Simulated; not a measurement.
# Y: candidate structures

Aim: relax 2 candidate structures of Y by the same steps and rank them by energy.

Computed with an electronic-structure code (DFT r2SCAN, scalar-relativistic, plane waves, PAW, unless a step's input says otherwise).

### Step 1. The system as given

Symmetry: I4_1/amd, No. 141, tetragonal system. The conventional cell has a = 6.322 Å, b = 6.322 Å, c = 3.449 Å, α = 90.00°, β = 90.00°, γ = 90.00°. Y (site symmetry -4m2) has 6 Y at 3.28 to 3.45 Å as nearest neighbours.

Coordinates:

```cif
data_structure
_symmetry_space_group_name_H-M 'P 1'
_symmetry_Int_Tables_number 1
_cell_length_a 4.7914
_cell_length_b 4.7914
_cell_length_c 4.7914
_cell_angle_alpha 97.442
_cell_angle_beta 97.442
_cell_angle_gamma 137.813
_cell_volume 68.92
loop_
_atom_site_label
_atom_site_type_symbol
_atom_site_fract_x
_atom_site_fract_y
_atom_site_fract_z
_atom_site_occupancy
Y1 Y 0.00000 0.00000 0.00000 1
Y2 Y 0.75000 0.25000 0.50000 1
```

This is candidate A: beta-tin type (I4_1/amd, No. 141).

### Step 2. A first look at the start (candidate A)

File input.yaml:

```yaml
crystal:
  lattice:
    - [-3.1610033008, 3.1610033008, 1.724385651]
    - [3.1610033008, -3.1610033008, 1.724385651]
    - [3.1610033008, 3.1610033008, -1.724385651]
  atoms:
    - { symbol: "Y", position: [0.0, 0.0, 0.0] }
    - { symbol: "Y", position: [0.75, 0.25, 0.5] }
basis:
  ecutwfc: 500
kpoints:
  mp_grid: { grid: [6, 6, 6] }
hamiltonian:
  xc: r2scan
scf:
  occupations: { method: gaussian, width: 0.1 }
  lower_state_search: "off"
output:
  forces: true
  stress: true
  eigenvalues: true
```

The program printed, shortened:

```text
[...]
SCF converged after 7 iterations
Free energy (F): -7718.562539 eV
[...]
E sigma→0 (E₀):  -7718.556005 eV
Entropy (-TS):   -0.013069 eV (-6.534 meV/atom)
Fermi energy:    8.887969 eV
[...]
--- Forces (eV/Å), atoms counted from 1 ---
  atom   1  Y      0.00000000    -0.00000000     0.00000000
  atom   2  Y      0.00000000     0.00000000     0.00000000
[...]
--- Stress (GPa, compression-positive) ---
       -1.695330       0.000000      -0.000000
        0.000000      -1.695330       0.000000
        0.000000      -0.000000      -0.958085
  P = ⅓ Tr σ = -1.4496 GPa (-14.496 kbar)
--- Band table (eV; the first three rows and the last of 30) ---
  k-point 0: bands = ["-35.8203", "-35.6850", "-15.4032", "-15.4032", "-14.8492", "-14.8492", "-14.7841", "-14.7774", "4.1063", "7.0688", "8.8474", "8.8819", "9.8366", "12.2401", "12.2401"]
[...]
```

It took 3.8 s on 1 thread of an x86-64 CPU, shared host; peak memory 0.66 GiB.

The probe gives pressure -1.4 GPa, largest force 0.00 eV/Å, gap on this mesh none (metal). The gap decides the next run's mesh: 18×18×18 points.

### Step 3. Relaxing cell and atoms (candidate A)

Changes to input.yaml since step 2:

```diff
@@ -11,3 +11,3 @@
 kpoints:
-  mp_grid: { grid: [6, 6, 6] }
+  mp_grid: { grid: [18, 18, 18] }
 hamiltonian:
@@ -16,3 +16,2 @@
   occupations: { method: gaussian, width: 0.1 }
-  lower_state_search: "off"
 output:
@@ -21 +20,6 @@
   eigenvalues: true
+relax:
+  adjacent_minimum: "off"
+  f_tol: 0.01
+  max_steps: 80
+  cell: { stress_tol: 0.05 }
```

The program printed:

```text
Warning: RAYON_NUM_THREADS=1 ignored (pool sized by the plan → 1); use --threads N
Engine: dft, x86_64-unknown-linux-gnu
Pseudopotentials: kind: paw
Pseudopotential: Y, paw, valence charge 11, recommended cutoff 500 eV (meta_gga), Y.paw
Functional definition: r2SCAN
  parameter k0 = 0.174
  parameter k1 = 0.065
  parameter a1 = 4.9479
  exchange = r2scan_x(k0 = k0, k1 = k1, a1 = a1)
  correlation = r2scan_c
Crystal: 2 atoms, lattice volume = 68.920 Å³
Basis set: ecut = 500 eV, 1763 PW (Γ), exchange–correlation on 144×144×144 points (64 copies of the dense FFT grid, shifted against one another)
Bands: 15, of which v1, the nominal top of the filled ones, is band 11 counted from 1 (10 counted from 0)
Symmetry: 16 space group operations
Space group: I41/amd (ITA 141), of the structure as read, at distance tolerance 4.1e-5 Å
k-points: 480 of 5832
Non-local potential: Y, projectors of the file, l = 0: 3, l = 1: 2, l = 2: 2, l = 3: 1
PAW form: soft (Blöchl's): semilocal exchange-correlation on the pseudo side does not see the compensation charge
PAW frozen core: Y, regenerated for the run's functional (the file was generated under x = pbe(κ = 0.804, μ = 0.2195149727645171), c = pbe(β = 0.06672455060314922))
PAW one-centre angular grid: Y, 590 points (default); XC on 160 Gauss nodes
Initial density: superposition of atomic densities (neutral atoms: chi_scale 0, normalization atom), corrected by the library's trained network
Initial wavefunctions: pseudopotential atomic-orbital guess
Functional: x = r2scan, c = r2scan; τ floored in thin density (d = 2e-4 eV/Å³)
SCF iter   1: F=—  HF=-7718.505624 eV  |F-HF|=—  |Δ(HF+E_count)|=         —  Δρ=7.35e-3  dr2=5.63e-2  dr2_τ=3.04e-3  ethr=1.77e-3  ⟨swp⟩=4.4  Hψ=32180  notcnv=0
preconditioner: auto → Kerker (q_TF=auto, 2.255 Å⁻¹)  [metal: Δε(μ)=0.003 eV  Ē_g=2.732 eV  σ=0.100 eV  W_gap=0.01  n_scr=16 (ndim 8)  ℏωp=11.0 eV  f_vac=0.000  D(μ)=3.30/eV (n_scr^D=36)]
SCF iter   2: F=—  HF=-7718.553851 eV  |F-HF|=—  |Δ(HF+E_count)|=   4.82e-2  Δρ=5.05e-3  dr2=2.81e-2  dr2_τ=3.87e-4  ethr=2.56e-4  ⟨swp⟩=2.7  Hψ=16227  notcnv=0
SCF iter   3: F=—  HF=-7718.549751 eV  |F-HF|=—  |Δ(HF+E_count)|=   4.10e-3  Δρ=7.43e-4  dr2=2.56e-4  dr2_τ=1.25e-4  ethr=1.28e-4  ⟨swp⟩=2.9  Hψ=13795  notcnv=0
SCF iter   4: F=—  HF=-7718.550024 eV  |F-HF|=—  |Δ(HF+E_count)|=   2.73e-4  Δρ=2.55e-4  dr2=5.91e-5  dr2_τ=1.18e-6  ethr=1.16e-6  ⟨swp⟩=2.9  Hψ=12495  notcnv=0
SCF iter   5: F=—  HF=-7718.550024 eV  |F-HF|=—  |Δ(HF+E_count)|=   2.47e-7  Δρ=4.98e-5  dr2=2.00e-6  dr2_τ=3.81e-7  ethr=2.69e-7  ⟨swp⟩=2.5  Hψ=12051  notcnv=0
SCF iter   6: F=—  HF=-7718.550025 eV  |F-HF|=—  |Δ(HF+E_count)|=   8.00e-7  Δρ=1.73e-5  dr2=3.07e-7  dr2_τ=5.70e-9  ethr=9.08e-9  ⟨swp⟩=3.0  Hψ=12691  notcnv=0
SCF iter   7: F=-7718.550025 eV  HF=-7718.550025 eV  |F-HF|=1.65e-8  |Δ(HF+E_count)|=   7.34e-8  Δρ=6.99e-6  dr2=4.25e-8  dr2_τ=3.89e-10  ethr=4.55e-10  ⟨swp⟩=4.2  Hψ=25291  notcnv=0
the search or the solves at the SCF's close seem to have found levels that the self-consistency loop had missed (the run counts 2). By its estimate they hold under 1e-12 electrons; where the run keeps them, the occupations were computed again with them
SCF 1 converged in 7 iterations: F = -7718.550025 eV  dr2 = 4.25e-8
relax step   1: F+E_penalty+E_count = -7718.55002473 eV  Δ(F+E_penalty+E_count) = +0.000e0 eV  max|allowed force component| = 2.602e-18 eV/Å  Δτ_max = 0.0000 Å  P = -1.421 GPa  Ω = 68.920 Å³  (7 SCF iters, dr2 threshold 1.00e-7 eV, accepted)
Crystal: 2 atoms, lattice volume = 66.153 Å³
Basis set: ecut = 500 eV, 1699 PW (Γ), exchange–correlation on 144×144×144 points (64 copies of the dense FFT grid, shifted against one another)
Initial density: handed on by an earlier stage of this run
Initial wavefunctions: those handed on with the density
iter 1 solved again at ethr=2.63e-6 eV; its pass at ethr=3.10e-3 eV (dr2=5.78e-4 eV) is discarded
SCF iter   1: F=—  HF=-7718.512266 eV  |F-HF|=—  |Δ(HF+E_count)|=         —  Δρ=1.27e-3  dr2=5.45e-4  dr2_τ=2.18e-2  ethr=2.63e-6  ⟨swp⟩=2.2  Hψ=53886  notcnv=0
preconditioner: auto → Kerker (q_TF=auto, 2.271 Å⁻¹)  [metal: Δε(μ)=0.000 eV  Ē_g=2.752 eV  σ=0.100 eV  W_gap=0.00  n_scr=16 (ndim 8)  ℏωp=11.2 eV  f_vac=0.000  D(μ)=3.47/eV (n_scr^D=36)]
SCF iter   2: F=—  HF=-7718.566231 eV  |F-HF|=—  |Δ(HF+E_count)|=   5.40e-2  Δρ=5.94e-4  dr2=1.33e-4  dr2_τ=4.94e-5  ethr=2.48e-6  ⟨swp⟩=2.9  Hψ=15083  notcnv=0
SCF iter   3: F=—  HF=-7718.566298 eV  |F-HF|=—  |Δ(HF+E_count)|=   6.68e-5  Δρ=3.57e-4  dr2=5.53e-5  dr2_τ=2.67e-6  ethr=6.03e-7  ⟨swp⟩=1.0  Hψ=7200  notcnv=0
SCF iter   4: F=—  HF=-7718.566340 eV  |F-HF|=—  |Δ(HF+E_count)|=   4.14e-5  Δρ=6.07e-5  dr2=3.30e-6  dr2_τ=1.81e-7  ethr=2.51e-7  ⟨swp⟩=2.2  Hψ=9708  notcnv=0
SCF iter   5: F=—  HF=-7718.566340 eV  |F-HF|=—  |Δ(HF+E_count)|=   3.69e-9  Δρ=2.69e-5  dr2=5.00e-7  dr2_τ=5.76e-8  ethr=1.50e-8  ⟨swp⟩=2.1  Hψ=8381  notcnv=0
SCF iter   6: F=-7718.566340 eV  HF=-7718.566340 eV  |F-HF|=4.97e-8  |Δ(HF+E_count)|=   1.20e-7  Δρ=1.57e-5  dr2=1.64e-7  dr2_τ=1.48e-8  ethr=9.09e-10  ⟨swp⟩=4.2  Hψ=23259  notcnv=0
the search or the solves at the SCF's close seem to have found levels that the self-consistency loop had missed (the run counts 1). By its estimate they hold under 1e-12 electrons; where the run keeps them, the occupations were computed again with them
SCF 2 converged in 6 iterations: F = -7718.566340 eV  dr2 = 1.64e-7
relax step   2: F+E_penalty+E_count = -7718.56633971 eV  Δ(F+E_penalty+E_count) = -1.631e-2 eV  max|allowed force component| = 1.735e-18 eV/Å  Δτ_max = 0.0000 Å  P = -0.201 GPa  Ω = 66.153 Å³  energy of the carried Pulay correction = +3.409e-4 eV  (6 SCF iters, dr2 threshold 2.00e-7 eV, accepted)
Crystal: 2 atoms, lattice volume = 65.552 Å³
Basis set: ecut = 500 eV, 1679 PW (Γ), exchange–correlation on 144×144×144 points (64 copies of the dense FFT grid, shifted against one another)
iter 1 solved again at ethr=2.22e-6 eV; its pass at ethr=3.10e-3 eV (dr2=4.89e-4 eV) is discarded
SCF iter   1: F=—  HF=-7718.563267 eV  |F-HF|=—  |Δ(HF+E_count)|=         —  Δρ=7.44e-4  dr2=4.67e-4  dr2_τ=2.11e-3  ethr=2.22e-6  ⟨swp⟩=1.7  Hψ=50123  notcnv=0
preconditioner: auto → Kerker (q_TF=auto, 2.274 Å⁻¹)  [metal: Δε(μ)=0.002 eV  Ē_g=2.773 eV  σ=0.100 eV  W_gap=0.01  n_scr=16 (ndim 8)  ℏωp=11.2 eV  f_vac=0.000  D(μ)=3.43/eV (n_scr^D=36)]
SCF iter   2: F=—  HF=-7718.567576 eV  |F-HF|=—  |Δ(HF+E_count)|=   4.31e-3  Δρ=2.40e-4  dr2=2.77e-5  dr2_τ=1.07e-5  ethr=2.12e-6  ⟨swp⟩=2.0  Hψ=12603  notcnv=0
SCF iter   3: F=—  HF=-7718.567585 eV  |F-HF|=—  |Δ(HF+E_count)|=   9.09e-6  Δρ=1.27e-4  dr2=9.33e-6  dr2_τ=2.13e-7  ethr=1.26e-7  ⟨swp⟩=1.7  Hψ=8164  notcnv=0
SCF iter   4: F=—  HF=-7718.567588 eV  |F-HF|=—  |Δ(HF+E_count)|=   3.05e-6  Δρ=2.21e-5  dr2=2.89e-7  dr2_τ=5.62e-9  ethr=4.24e-8  ⟨swp⟩=2.1  Hψ=8927  notcnv=0
SCF iter   5: F=-7718.567588 eV  HF=-7718.567588 eV  |F-HF|=7.64e-9  |Δ(HF+E_count)|=   3.33e-8  Δρ=7.16e-6  dr2=3.25e-8  dr2_τ=3.37e-9  ethr=9.09e-10  ⟨swp⟩=5.0  Hψ=32317  notcnv=0
SCF 3 converged in 5 iterations: F = -7718.567588 eV  dr2 = 3.25e-8
relax step   3: F+E_penalty+E_count = -7718.56758832 eV  Δ(F+E_penalty+E_count) = -1.249e-3 eV  max|allowed force component| = 6.072e-18 eV/Å  Δτ_max = 0.0000 Å  P = +0.014 GPa  Ω = 65.552 Å³  energy of the carried Pulay correction = +4.157e-4 eV  (5 SCF iters, dr2 threshold 2.00e-7 eV, accepted)
Initial wavefunctions: pseudopotential atomic-orbital guess (no wavefunctions were taken with the density)
iter 1 solved again at ethr=7.07e-8 eV; its pass at ethr=3.10e-3 eV (dr2=1.56e-5 eV) is discarded
SCF iter   1: F=—  HF=-7718.567209 eV  |F-HF|=—  |Δ(HF+E_count)|=         —  Δρ=6.58e-5  dr2=3.05e-7  dr2_τ=2.78e-6  ethr=7.07e-8  ⟨swp⟩=3.1  Hψ=54286  notcnv=0
preconditioner: auto → Kerker (q_TF=auto, 2.274 Å⁻¹)  [metal: Δε(μ)=0.004 eV  Ē_g=2.775 eV  σ=0.100 eV  W_gap=0.02  n_scr=16 (ndim 8)  ℏωp=11.2 eV  f_vac=0.000  D(μ)=3.36/eV (n_scr^D=36)]
SCF iter   2: F=—  HF=-7718.567210 eV  |F-HF|=—  |Δ(HF+E_count)|=   8.87e-7  Δρ=3.46e-5  dr2=8.20e-8  dr2_τ=1.37e-7  ethr=1.39e-9  ⟨swp⟩=2.1  Hψ=12069  notcnv=0
SCF iter   3: F=—  HF=-7718.567210 eV  |F-HF|=—  |Δ(HF+E_count)|=   1.94e-7  Δρ=2.05e-6  dr2=1.50e-9  dr2_τ=4.62e-10  ethr=3.73e-10  ⟨swp⟩=2.4  Hψ=12004  notcnv=0
SCF iter   4: F=—  HF=-7718.567210 eV  |F-HF|=—  |Δ(HF+E_count)|=   2.54e-9  Δρ=7.38e-7  dr2=4.11e-10  dr2_τ=2.53e-11  ethr=6.84e-12  ⟨swp⟩=2.0  Hψ=11582  notcnv=0
SCF iter   5: F=-7718.567210 eV  HF=-7718.567210 eV  |F-HF|=3.64e-12  |Δ(HF+E_count)|=  3.06e-10  Δρ=1.47e-7  dr2=1.97e-11  dr2_τ=1.09e-12  ethr=1.00e-12  ⟨swp⟩=3.9  Hψ=34050  notcnv=0
SCF 4 converged in 5 iterations: F = -7718.567210 eV  dr2 = 1.97e-11
relax step   4: F+E_penalty+E_count = -7718.56721045 eV  Δ(F+E_penalty+E_count) = +3.779e-4 eV  max|allowed force component| = 4.337e-18 eV/Å  Δτ_max = 0.0000 Å  P = +0.011 GPa  Ω = 65.552 Å³  stress off target by 1.59e-2 GPa  SCF on the basis re-selected at this cell (its energy is not comparable with the rows above)  (5 SCF iters)
basis re-selected at this cell: Δ(F+E_penalty+E_count) = +3.779e-4 eV, ΔP = -0.003 GPa vs the last step (what re-selecting the basis moved, of the pressure what is left beyond the Pulay correction that the steps carried, after the strain that the cell walked since its last selection, with what the two solves' SCF thresholds leave and, on support functions, any second-order correction that the steps lacked; it is no measure of the basis error at this ecutwfc). This SCF's stress stands 1.59e-2 GPa from its target on what of the cell is left free (relax.cell.stress_tol is 5.00e-2 GPa) and its largest allowed force component is 4.34e-18 eV/Å (relax.f_tol is 1.00e-2 eV/Å): within both
SCF converged after 5 iterations
Free energy (F): -7718.567210 eV
Harris-Foulkes:  -7718.567210 eV  (|F-HF|=3.64e-12)
Internal energy: -7718.550384 eV  (E = F + TS)
E sigma→0 (E₀):  -7718.558797 eV
Entropy (-TS):   -0.016826 eV (-8.413 meV/atom)
Fermi energy:    9.439107 eV
--- Per-component energies (eV) ---
  E_band       = -264.992432
  E_kinetic    = 608.384916
  E_local      = -1249.005934  (includes V_loc(G=0)·N_el)
  E_nonlocal   = 100.062980
  E_hartree    = 396.554461
  E_xc         = -334.782644
  E_vxc        = -442.341650  (∫ρ·V_xc dr)
  E_paw        = -5683.440071  (= ΣΔE_a)
  E_vpaw       = -99.370271  (= ΣTr[D̂ρ^β])
  E_aug_tail   = 0.000007  (compensation charges beyond the density's cutoff)
  E_vtau       = 24.168566  (kinetic-family band-sum trace: ∫τ·v_τ [+ j·A + Jᵃ·Aᵃ] dr)
  E_ewald      = -1556.016193
  E_core_change = -0.307907  (= ΣΔE_core)
  E_smearing   = -0.016826  (= −TS)
  E_closure    = 0.000000  (closes the sum)
  Σ components = -7718.567210   (vs F -7718.567210, Δ=0.00e0)
--- Forces (eV/Å), atoms counted from 1 ---
  atom   1  Y      0.00000000     0.00000000     0.00000000
  atom   2  Y      0.00000000     0.00000000     0.00000000
  max |Σ_I F_I| component: 8.67e-18 eV/Å
--- Stress (GPa, compression-positive) ---
        0.015940       0.000000       0.000000
        0.000000       0.015940      -0.000000
        0.000000      -0.000000       0.002359
  P = ⅓ Tr σ = 0.0114 GPa (0.114 kbar)
--- Band table (eV; the first three rows and the last of 480) ---
  k-point 0: bands = ["-35.1612", "-34.9871", "-14.8050", "-14.8050", "-14.1411", "-14.1411", "-14.0955", "-14.0859", "4.5981", "7.4576", "9.3863", "9.4921", "10.4756", "12.8065", "12.8065"]
  k-point 1: bands = ["-35.1599", "-34.9884", "-14.8011", "-14.8008", "-14.1549", "-14.1474", "-14.0869", "-14.0854", "4.6339", "7.4805", "9.4009", "9.4678", "10.4474", "12.8260", "12.8466"]
  k-point 2: bands = ["-35.1559", "-34.9923", "-14.7893", "-14.7883", "-14.1840", "-14.1660", "-14.0838", "-14.0732", "4.7405", "7.5452", "9.4017", "9.4453", "10.3709", "12.8828", "12.9562"]
  k-point 479: bands = ["-35.0724", "-35.0724", "-14.9355", "-14.9355", "-14.0955", "-14.0955", "-14.0604", "-14.0604", "7.6787", "7.6787", "9.5263", "9.5263", "10.4130", "10.4130", "12.5817"]
--- Relaxed structure (3 steps of the walk, 3 accepted, 1 SCFs on fresh bases) ---
  F+E_penalty+E_count = -7718.56721045 eV   max|allowed force component| = 4.337e-18 eV/Å   (the final SCF, on the basis selected at the relaxed cell)
  cell:  # Å, volume = 65.5524 Å³
    - [-3.0886568160098604, 3.0886568160098604, 1.717865672204189]
    - [3.0886568160098604, -3.0886568160098604, 1.717865672204189]
    - [3.0886568160098604, 3.0886568160098604, -1.717865672204189]
  atoms:
    - { symbol: Y, position: [1.9039939232859756e-36, 4.164986707188072e-37, 2.3204925940047827e-36] }
    - { symbol: Y, position: [0.7499999999999999, 0.25, 0.5] }
```

Run time: 2.5 min. Hardware: 1 thread of an x86-64 CPU, shared host; peak memory 1.1 GiB.

Relaxation path:

| step | energy from step 1 (eV/cell) | largest force component (eV/Å) | pressure (GPa) | volume (Å³) |
| --- | --- | --- | --- | --- |
| 1 | 0.0000 | 0.0000 | -1.42 | 68.92 |
| 2 | -0.0163 | 0.0000 | -0.20 | 66.15 |
| 3 | -0.0176 | 0.0000 | 0.01 | 65.55 |
| 4 | -0.0172 | 0.0000 | 0.01 | 65.55 |

Step 1 is the start. Step 4 repeats the geometry before it on a plane-wave basis chosen anew for that cell, so its energy need not be comparable with the rows above.

Lengths and angles in the start's conventional setting:

|  | before | after | change |
| --- | --- | --- | --- |
| a (Å) | 6.322 | 6.177 | -2.3 % |
| b (Å) | 6.322 | 6.177 | -2.3 % |
| c (Å) | 3.449 | 3.436 | -0.4 % |
| volume (Å³/atom) | 34.46 | 32.78 | -4.9 % |
| shortest distance (Å) | 3.276 | 3.206 | -2.2 % |
| space group (0.01 Å) | I4_1/amd | I4_1/amd | same |

The run keeps the 16 symmetry operations of the start, so it could not have lowered the symmetry.

### Step 4. Candidate B: diamond type (Fd-3m, No. 227)

Symmetry: Fd-3m, No. 227, cubic system. The conventional cell has a = 6.745 Å, b = 6.745 Å, c = 6.745 Å, α = 90.00°, β = 90.00°, γ = 90.00°. Around Y (site symmetry -43m) lie 4 Y at 2.92 Å.

```cif
data_structure
_symmetry_space_group_name_H-M 'P 1'
_symmetry_Int_Tables_number 1
_cell_length_a 4.7692
_cell_length_b 4.7692
_cell_length_c 4.7692
_cell_angle_alpha 60.000
_cell_angle_beta 60.000
_cell_angle_gamma 60.000
_cell_volume 76.70
loop_
_atom_site_label
_atom_site_type_symbol
_atom_site_fract_x
_atom_site_fract_y
_atom_site_fract_z
_atom_site_occupancy
Y1 Y 0.50000 0.50000 0.50000 1
Y2 Y 0.75000 0.75000 0.75000 1
```

### Step 5. Probe: one point at the start (candidate B)

File input.yaml:

```yaml
crystal:
  lattice:
    - [0.0, 3.372304969, 3.372304969]
    - [3.372304969, 0.0, 3.372304969]
    - [3.372304969, 3.372304969, 0.0]
  atoms:
    - { symbol: "Y", position: [0.5, 0.5, 0.5] }
    - { symbol: "Y", position: [0.75, 0.75, 0.75] }
basis:
  ecutwfc: 500
kpoints:
  mp_grid: { grid: [6, 6, 6] }
hamiltonian:
  xc: r2scan
scf:
  occupations: { method: gaussian, width: 0.1 }
  lower_state_search: "off"
output:
  forces: true
  stress: true
  eigenvalues: true
```

The program printed, shortened:

```text
[...]
SCF converged after 8 iterations
Free energy (F): -7715.192985 eV
[...]
E sigma→0 (E₀):  -7715.187624 eV
Entropy (-TS):   -0.010723 eV (-5.362 meV/atom)
Fermi energy:    7.388912 eV
[...]
--- Forces (eV/Å), atoms counted from 1 ---
  atom   1  Y      0.00000000    -0.00000000    -0.00000000
  atom   2  Y      0.00000000    -0.00000000    -0.00000000
[...]
--- Stress (GPa, compression-positive) ---
        1.033955      -0.000000       0.000000
        0.000000       1.033955      -0.000000
       -0.000000       0.000000       1.033955
  P = ⅓ Tr σ = 1.0340 GPa (10.340 kbar)
--- Band table (eV; the first three rows and the last of 16) ---
  k-point 0: bands = ["-37.4470", "-36.9954", "-17.0720", "-17.0720", "-17.0720", "-16.2452", "-16.2452", "-16.2452", "3.4122", "7.1693", "7.1693", "8.0761", "8.0761", "8.0761", "9.8020"]
[...]
```

It took 3.1 s on 1 thread of an x86-64 CPU, shared host; peak memory 0.63 GiB.

Read-out: pressure 1.0 GPa, largest force 0.00 eV/Å, gap on this mesh none (metal). The gap decides the next run's mesh: 14×14×14 points.

(Part 1 of 2 ends here.)
